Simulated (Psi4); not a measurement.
# UB3LYP/6-31G(d) (spherical functions) run of SiCl2OF (SMILES [O][Si](F)(Cl)Cl), part 2 of 2

Psi4 1.11. Earlier steps stand in the parts before.

## 3. The singlet cation: energy and gradient at B3LYP/6-31G(d) (spherical functions)

The input, job.py:

```python
import psi4

psi4.set_memory(2200000000)
psi4.set_num_threads(1)
psi4.core.set_output_file('psi4.out', False)

molecule = psi4.geometry("""
1 1
O      2.27749793    -2.11819401     0.66329387
Si     0.00377945    -0.07048678     0.13587131
F     -1.78484632     0.33164693     2.47761992
Cl    -2.05715586    -1.54163857    -2.69947377
Cl     1.65483317     3.25977756    -0.65573497
units au
symmetry c1
""")

options = {'basis': '6-31G*', 'reference': 'rks', 'puream': True, 'e_convergence': 1e-09, 'd_convergence': 1e-08, 'scf_type': 'pk', 'dft_radial_points': 99, 'dft_spherical_points': 590}
psi4.set_options(options)

result, w = psi4.gradient('b3lyp', return_wfn=True)
psi4.oeprop(w, 'WIBERG_LOWDIN_INDICES', 'MAYER_INDICES', 'QUADRUPOLE')
print('gradient / Eh bohr^-1')
print(result.np.round(6))
print(f'energy = {w.energy():.10f} Eh')
```

Started as:

```sh
$ python job.py
```

psi4.out:

```text
gradient() will perform analytic gradient computation.

   => Loading Basis Set <=

    Name: 6-31G*
    Role: ORBITAL
    Keyword: BASIS

         ---------------------------------------------------------
                                   SCF
                              RKS Reference
                        1 Threads,   2098 MiB Core
         ---------------------------------------------------------

  ==> Geometry <==

    Molecular point group: c1
    Full point group: C1

    Geometry (in Bohr), charge = 1, multiplicity = 1:

       Center              X                  Y                   Z               Mass
    ------------   -----------------  -----------------  -----------------  -----------------
         O            2.363601662275    -2.347900175675     1.083482336378    15.994914619570
         SI           0.089883182275    -0.300192945675     0.556059776378    27.976926534650
         F           -1.698742587725     0.101940764325     2.897808386378    18.998403162730
         CL          -1.971052127725    -1.771344735675    -2.279285303622    34.968852682000
         CL           1.740936902275     3.030071394325    -0.235546503622    34.968852682000

  Running in c1 symmetry.

  Rotational constants: A =      0.10723  B =      0.06405  C =      0.05702 [cm^-1]
  Rotational constants: A =   3214.64003  B =   1920.23938  C =   1709.48496 [MHz]
  Nuclear repulsion =  367.622627064052267

  Charge       = 1
  Multiplicity = 1
  Electrons    = 64
  Nalpha       = 32
  Nbeta        = 32

  ==> Algorithm <==

  SCF Algorithm Type is PK.
  DIIS enabled.
  MOM disabled.
  Fractional occupation disabled.
  Guess Type is SAD.
  Energy threshold   = 1.00e-09
  Density threshold  = 1.00e-08
  Integral threshold = 1.00e-12

  ==> Primary Basis <==

  Basis Set: 6-31G*
    Blend: 6-31G*
    Number of shells: 36
    Number of basis functions: 82
    Number of Cartesian functions: 87
    Spherical Harmonics?: true
    Max angular momentum: 2

  ==> DFT Potential <==

   => LibXC <=

    Version 7.1.2

   => Composite Functional: B3LYP <=

    B3LYP Hyb-GGA Exchange-Correlation Functional

    Deriv               =              1
    GGA                 =           TRUE
    Meta                =          FALSE

    Exchange Hybrid     =           TRUE
    MP2 Hybrid          =          FALSE

   => Exchange Functionals <=

    0.0800   Slater exchange
    0.7200         Becke 88

   => Exact (HF) Exchange <=

    0.2000               HF

   => Correlation Functionals <=

    0.1900   Vosko, Wilk & Nusair (VWN5_RPA)
    0.8100   Lee, Yang & Parr

   => LibXC Density Thresholds  <==

    XC_HYB_GGA_XC_B3LYP:  1.00E-15

   => Molecular Quadrature <=

    Radial Scheme          =       TREUTLER
    Pruning Scheme         =           NONE
    Nuclear Scheme         =       TREUTLER

    Blocking Scheme        =         OCTREE
    BS radius alpha        =              1
    Pruning alpha          =              1
    Radial Points          =             99
    Spherical Points       =            590
    Total Points           =         275583
    Total Blocks           =           2097
    Max Points             =            256
    Max Functions          =             79
    Weights Tolerance      =       1.00E-15

  ==> Integral Setup <==

  Using in-core PK algorithm.
   Calculation information:
      Number of atoms:                   5
      Number of AO shells:              36
      Number of primitives:            111
      Number of atomic orbitals:        87
      Number of basis functions:        82

      Integral cutoff                 1.00e-12
      Number of threads:                 1

  Performing in-core PK
  Using 11583812 doubles for integral storage.
  We computed 185373 shell quartets total.
  Whereas there are 222111 unique shell quartets.

  ==> DiskJK: Disk-Based J/K Matrices <==

    J tasked:                  Yes
    K tasked:                  Yes
    wK tasked:                  No
    Memory [MiB]:             1072
    Schwarz Cutoff:          1E-12

  Cached 100.0% of DFT collocation blocks in 0.489 [GiB].

  Minimum eigenvalue in the overlap matrix is 1.4973091592E-02.
  Reciprocal condition number of the overlap matrix is 3.9680109007E-03.
    Using symmetric orthogonalization.

  ==> Pre-Iterations <==

  SCF Guess: Superposition of Atomic Densities via on-the-fly atomic UHF (no occupation information).

   -------------------------
    Irrep   Nso     Nmo
   -------------------------
     A         82      82
   -------------------------
    Total      82      82
   -------------------------

  ==> Iterations <==

                        Total Energy        Delta E     RMS |[F,P]|

   @RKS iter SAD: -1384.77794946219797   -1.38478e+03   0.00000e+00
   @RKS iter   1: -1384.04810247210844    7.29847e-01   1.12628e-02 ADIIS/DIIS
   @RKS iter   2: -1377.77805784528528    6.27004e+00   3.15303e-02 ADIIS/DIIS
   @RKS iter   3: -1384.15375105423141   -6.37569e+00   1.01608e-02 ADIIS/DIIS
   @RKS iter   4: -1384.48236312208905   -3.28612e-01   4.81095e-03 ADIIS/DIIS
   @RKS iter   5: -1384.55422903525482   -7.18659e-02   2.29010e-03 ADIIS/DIIS
   @RKS iter   6: -1384.55922663450474   -4.99760e-03   1.65477e-03 ADIIS/DIIS
   @RKS iter   7: -1384.56904933340707   -9.82270e-03   9.50409e-04 ADIIS/DIIS
   @RKS iter   8: -1384.57413650653370   -5.08717e-03   3.00506e-04 ADIIS/DIIS
   @RKS iter   9: -1384.57505899753687   -9.22491e-04   1.91343e-04 ADIIS/DIIS
   @RKS iter  10: -1384.57613263528128   -1.07364e-03   1.23494e-04 ADIIS/DIIS
   @RKS iter  11: -1384.57706573217365   -9.33097e-04   9.87961e-05 DIIS
   @RKS iter  12: -1384.57750332637693   -4.37594e-04   6.77310e-05 DIIS
   @RKS iter  13: -1384.57779400609138   -2.90680e-04   1.12219e-04 ADIIS/DIIS
   @RKS iter  14: -1384.57784381462125   -4.98085e-05   4.91096e-05 DIIS
   @RKS iter  15: -1384.57785120702420   -7.39240e-06   4.26994e-05 DIIS
   @RKS iter  16: -1384.57786775217164   -1.65451e-05   2.22207e-05 DIIS
   @RKS iter  17: -1384.57787166291337   -3.91074e-06   2.77406e-06 DIIS
   @RKS iter  18: -1384.57787202853501   -3.65622e-07   3.46622e-06 DIIS
   @RKS iter  19: -1384.57787209800676   -6.94718e-08   1.95158e-06 DIIS
   @RKS iter  20: -1384.57787215682288   -5.88161e-08   1.52755e-06 DIIS
   @RKS iter  21: -1384.57787216979023   -1.29673e-08   1.81544e-07 DIIS
   @RKS iter  22: -1384.57787216992779   -1.37561e-10   1.85927e-07 DIIS
   @RKS iter  23: -1384.57787217010741   -1.79625e-10   3.69993e-08 DIIS
   @RKS iter  24: -1384.57787217012174   -1.43245e-11   5.17898e-09 DIIS
  Energy and wave function converged.

  ==> Post-Iterations <==

   Electrons on quadrature grid:
      Ntotal   =   63.9999978836 ; deviation = -2.116e-06

    Orbital Energies [Eh]
    ---------------------

    Doubly Occupied:

       1A   -101.839065     2A   -101.835701     3A    -66.501874
       4A    -24.931889     5A    -19.515699     6A     -9.771001
       7A     -9.767773     8A     -7.531324     9A     -7.528504
      10A     -7.527947    11A     -7.525331    12A     -7.522497
      13A     -7.519333    14A     -5.649375    15A     -4.009136
      16A     -4.008467    17A     -4.007351    18A     -1.430726
      19A     -1.263509    20A     -1.135630    21A     -1.118700
      22A     -0.801173    23A     -0.722342    24A     -0.719231
      25A     -0.705703    26A     -0.658028    27A     -0.655906
      28A     -0.635939    29A     -0.626425    30A     -0.624895
      31A     -0.600752    32A     -0.599798

    Virtual:

      33A     -0.548936    34A     -0.235982    35A     -0.157650
      36A     -0.155485    37A     -0.133964    38A     -0.073480
      39A     -0.027455    40A      0.057370    41A      0.068757
      42A      0.141376    43A      0.156624    44A      0.202482
      45A      0.215278    46A      0.252176    47A      0.263310
      48A      0.268008    49A      0.271294    50A      0.328850
      51A      0.381811    52A      0.432287    53A      0.494092
      54A      0.553957    55A      0.565695    56A      0.570834
      57A      0.578794    58A      0.601353    59A      0.608093
      60A      0.670810    61A      0.678293    62A      0.709218
      63A      0.747205    64A      0.767967    65A      0.780411
      66A      0.980509    67A      1.033948    68A      1.087091
      69A      1.130340    70A      1.146121    71A      1.259990
      72A      1.495687    73A      1.498204    74A      1.564970
      75A      1.582775    76A      1.605961    77A      1.629161
      78A      1.689691    79A      1.800183    80A      1.930836
      81A      2.327383    82A      2.669845

    Final Occupation by Irrep:
              A
    DOCC [    32 ]
    NA   [    32 ]
    NB   [    32 ]

  @RKS Final Energy: -1384.57787217012174

   => Energetics <=

    Nuclear Repulsion Energy =            367.6226270640522671
    One-Electron Energy =               -2630.5848164935523528
    Two-Electron Energy =                 955.9261746719531629
    DFT Exchange-Correlation Energy =     -77.5418574125748137
    Empirical Dispersion Energy =           0.0000000000000000
    VV10 Nonlocal Energy =                  0.0000000000000000
    Total Energy =                      -1384.5778721701217364

Computation Completed

Properties will be evaluated at   0.000000,   0.000000,   0.000000 [a0]

Properties computed using the SCF density matrix

 Multipole Moments:

 ------------------------------------------------------------------------------------
     Multipole            Electronic (a.u.)      Nuclear  (a.u.)        Total (a.u.)
 ------------------------------------------------------------------------------------

 L = 1.  Multiply by 2.5417464519 to convert [e a0] to [Debye]
 Dipole X            :         -0.8824610            0.9665357            0.0840747
 Dipole Y            :          0.8987129           -0.6700826            0.2286303
 Dipole Z            :         -0.5245581           -0.2191697           -0.7437278
 Magnitude           :                                                    0.7826056

 ------------------------------------------------------------------------------------

	total time  =         18 seconds =       0.30 minutes

         ------------------------------------------------------------
                                   SCF GRAD
         ------------------------------------------------------------

  ==> Geometry <==

    Molecular point group: c1
    Full point group: C1

    Geometry (in Bohr), charge = 1, multiplicity = 1:

       Center              X                  Y                   Z               Mass
    ------------   -----------------  -----------------  -----------------  -----------------
         O            2.363601662275    -2.347900175675     1.083482336378    15.994914619570
         SI           0.089883182275    -0.300192945675     0.556059776378    27.976926534650
         F           -1.698742587725     0.101940764325     2.897808386378    18.998403162730
         CL          -1.971052127725    -1.771344735675    -2.279285303622    34.968852682000
         CL           1.740936902275     3.030071394325    -0.235546503622    34.968852682000

  Nuclear repulsion =  367.622627064052267

  ==> Basis Set <==

  Basis Set: 6-31G*
    Blend: 6-31G*
    Number of shells: 36
    Number of basis functions: 82
    Number of Cartesian functions: 87
    Spherical Harmonics?: true
    Max angular momentum: 2

  ==> DirectJKGrad: Integral-Direct SCF Gradients <==

    Gradient:                    1
    J tasked:                  Yes
    K tasked:                  Yes
    wK tasked:                  No
    Integrals threads:           1
    Schwarz Cutoff:          1E-12

  ==> DFT Potential <==

   => LibXC <=

    Version 7.1.2

   => Composite Functional: B3LYP <=

    B3LYP Hyb-GGA Exchange-Correlation Functional

    Deriv               =              1
    GGA                 =           TRUE
    Meta                =          FALSE

    Exchange Hybrid     =           TRUE
    MP2 Hybrid          =          FALSE

   => Exchange Functionals <=

    0.0800   Slater exchange
    0.7200         Becke 88

   => Exact (HF) Exchange <=

    0.2000               HF

   => Correlation Functionals <=

    0.1900   Vosko, Wilk & Nusair (VWN5_RPA)
    0.8100   Lee, Yang & Parr

   => LibXC Density Thresholds  <==

    XC_HYB_GGA_XC_B3LYP:  1.00E-15

   => Molecular Quadrature <=

    Radial Scheme          =       TREUTLER
    Pruning Scheme         =           NONE
    Nuclear Scheme         =       TREUTLER

    Blocking Scheme        =         OCTREE
    BS radius alpha        =              1
    Pruning alpha          =              1
    Radial Points          =             99
    Spherical Points       =            590
    Total Points           =         275583
    Total Blocks           =           2097
    Max Points             =            256
    Max Functions          =             79
    Weights Tolerance      =       1.00E-15

  -Total Gradient:
     Atom            X                  Y                   Z
    ------   -----------------  -----------------  -----------------
       1       -0.002985633979    -0.002185607220     0.012959899262
       2        0.016659396306    -0.003235857612    -0.026800236264
       3        0.000119962619    -0.000564773523     0.002106610740
       4       -0.001345429284     0.010594175689     0.008854625452
       5       -0.012477269470    -0.004593473066     0.002958026697

	total time  =          6 seconds =       0.10 minutes

Properties will be evaluated at   0.000000,   0.000000,   0.000000 [a0]
OEProp: No title given, name of density matrix used for the following properties is 'SCF density'

 Multipole Moments:

 ------------------------------------------------------------------------------------
     Multipole            Electronic (a.u.)      Nuclear  (a.u.)        Total (a.u.)
 ------------------------------------------------------------------------------------

 L = 1.  Multiply by 2.5417464519 to convert [e a0] to [Debye]
 Dipole X            :         -0.8824610            0.9665357            0.0840747
 Dipole Y            :          0.8987129           -0.6700826            0.2286303
 Dipole Z            :         -0.5245581           -0.2191697           -0.7437278
 Magnitude           :                                                    0.7826056

 L = 2.  Multiply by 1.3450342976 to convert [e a0^2] to [Debye ang]
 Quadrupole XX       :       -217.9115632          188.3479782          -29.5635850
 Quadrupole XY       :        -99.6663287          102.6994923            3.0331636
 Quadrupole XZ       :        -43.5513900           46.2862318            2.7348418
 Quadrupole YY       :       -281.8285826          254.8791425          -26.9494401
 Quadrupole YZ       :        -35.6839383           36.4729373            0.7889989
 Quadrupole ZZ       :       -209.3995672          178.5565495          -30.8430177
 Traceless XX        :         18.4683411          -18.9132452           -0.4449041
 Traceless YY        :        -45.4486783           47.6179191            2.1692408
 Traceless ZZ        :         26.9803371          -28.7046739           -1.7243368

 ------------------------------------------------------------------------------------

  Mayer Bond Indices:

  Irrep: 1 Size: 5 x 5

                 1                   2                   3                   4                   5

    1     0.00000000000000     1.08266275768407     0.01120787823621     0.42675450609524     0.40970483674504
    2     1.08266275768407     0.00000000000000     1.13746973893175     1.06328091210328     1.07436557199120
    3     0.01120787823621     1.13746973893175     0.00000000000000     0.01920795596722     0.02012898390959
    4     0.42675450609524     1.06328091210328     0.01920795596722     0.00000000000000     0.17981363356708
    5     0.40970483674504     1.07436557199120     0.02012898390959     0.17981363356708     0.00000000000000

  Atomic Valences:

 #  #
 Irrep: 1
      1:    1.930329978760562
      2:    4.357778980710315
      3:    1.188014557044772
      4:    1.689057007732817
      5:    1.684013026212907

  Wiberg Bond Indices using Orthogonal Lowdin Orbitals:

  Irrep: 1 Size: 5 x 5

                 1                   2                   3                   4                   5

    1     0.00000000000000     1.29031699232922     0.03618578597787     0.45541908555261     0.43809771736918
    2     1.29031699232922     0.00000000000000     1.31000501730310     1.29065820786573     1.30023338140972
    3     0.03618578597787     1.31000501730310     0.00000000000000     0.05636831171300     0.05776020399591
    4     0.45541908555261     1.29065820786573     0.05636831171300     0.00000000000000     0.21423704549731
    5     0.43809771736918     1.30023338140972     0.05776020399591     0.21423704549731     0.00000000000000

  Atomic Valences:

 #  #
 Irrep: 1
      1:    2.220019581228883
      2:    5.191213598907772
      3:    1.460319318989877
      4:    2.016682650628646
      5:    2.010328348272129
```

The script printed:

```text
gradient / Eh bohr^-1
[[-0.002986 -0.002186  0.01296 ]
 [ 0.016659 -0.003236 -0.0268  ]
 [ 0.00012  -0.000565  0.002107]
 [-0.001345  0.010594  0.008855]
 [-0.012477 -0.004593  0.002958]]
energy = -1384.5778721701 Eh
```

Run time: 26 s. Hardware: 1 thread of AMD EPYC 7R43 (Zen 3), shared host; peak memory 0.8 GiB.

## 4. What came out

What follows sums up all 2 parts.

Level: UB3LYP/6-31G* (spherical functions).

| quantity | value |
| --- | --- |
| doublet SiCl2OF: total energy | -1385.05554 Eh |
| doublet SiCl2OF: dipole moment | 0.72 D |
| doublet SiCl2OF: HOMO energy (highest over α and β) | -9.46 eV |
| doublet SiCl2OF: LUMO energy (lowest over α and β) | -6.13 eV |
| doublet SiCl2OF: ⟨S²⟩ | 0.753 |
| singlet cation: total energy | -1384.57787 Eh |
| singlet cation: HOMO energy | -16.32 eV |
| singlet cation: LUMO energy | -14.94 eV |
| singlet cation: HOMO–LUMO gap | 1.38 eV |
| singlet cation: largest force on an atom | 1.631 eV/Å |
| vertical ionisation energy (to the singlet cation) | 12.998 eV |

**Reading.** Removing an electron at fixed nuclei costs 13.00 eV (1254 kJ/mol). Only the singlet of the ionised species was computed; a triplet could lie lower.
